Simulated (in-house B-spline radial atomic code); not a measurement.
# Np⁴⁶⁺: excited configurations

How much energy does it take to promote electrons of Np⁴⁶⁺ to other shells? Each configuration is solved by itself and compared with the reference.

Method: non-relativistic Hartree-Fock, average of configuration, point nucleus, basis-set limit. Code: in-house B-spline radial atomic code version 1.

**1. The system**

```
element       : neptunium (Z = 93)
charge        : +46
electrons     : 47
configuration : [Kr] 4d10 4f1
Hamiltonian   : non-relativistic
nucleus       : point
```

The outer shells:

[Kr] 4d10 4f1
```
[Kr] core
4d [↑↓][↑↓][↑↓][↑↓][↑↓]
4f [↑ ][  ][  ][  ][  ][  ][  ]
```

The boxes draw the filling by Hund's rule, which heavy ions in jj coupling don't follow; these runs average over all states of the configuration.

The run's settings:

```ini
Z = 93
electrons = 47.0
configuration = [Kr] 4d10 4f1
hamiltonian = nr
method = hf
spin_polarised = False
```

The reference is known from an earlier run: -24972.406572 hartree in all. Up to eight levels, counted from the top:

```tsv
orbital	occupation	energy (eV)	<r> (bohr)
2p	6	-19627.1	0.05738
3s	2	-6690.01	0.1673
3p	6	-6398.89	0.1586
3d	10	-5866.32	0.1374
4s	2	-3007.38	0.3345
4p	6	-2869.53	0.3309
4d	10	-2617.93	0.3198
4f	1	-2324.22	0.2907
```

**2. [Kr] 4d9 6d1 6g1**

The run's settings:

```ini
Z = 93
electrons = 47.0
configuration = [Kr] 4d9 6d1 6g1
hamiltonian = nr
method = hf
spin_polarised = False
```

Q: How far above the reference does each configuration lie (order and size, in eV)?

The runs gave:

| net move | configuration | energy above the reference (eV) | largest <r> (bohr) |
| --- | --- | --- | --- |
| 4d, 4f → 6d, 6g | [Kr] 4d9 6d1 6g1 | 3097.30 | 0.897 |

The promotion costs 3097.30 eV. 1 of them lies more than 2 % above the ionisation threshold that Koopmans' theorem gives (2324.22 eV), where such states can decay by emitting an electron. Two partly filled shells share a symmetry and can mix in the average, which may lower the energy, for: 4d, 4f → 6d, 6g. These are averages over configurations, without correlation, not spectroscopic levels.

Of two timed runs behind this, the shorter took 0.09 s of wall time and the longer 0.17 s, on one thread (processor not recorded).
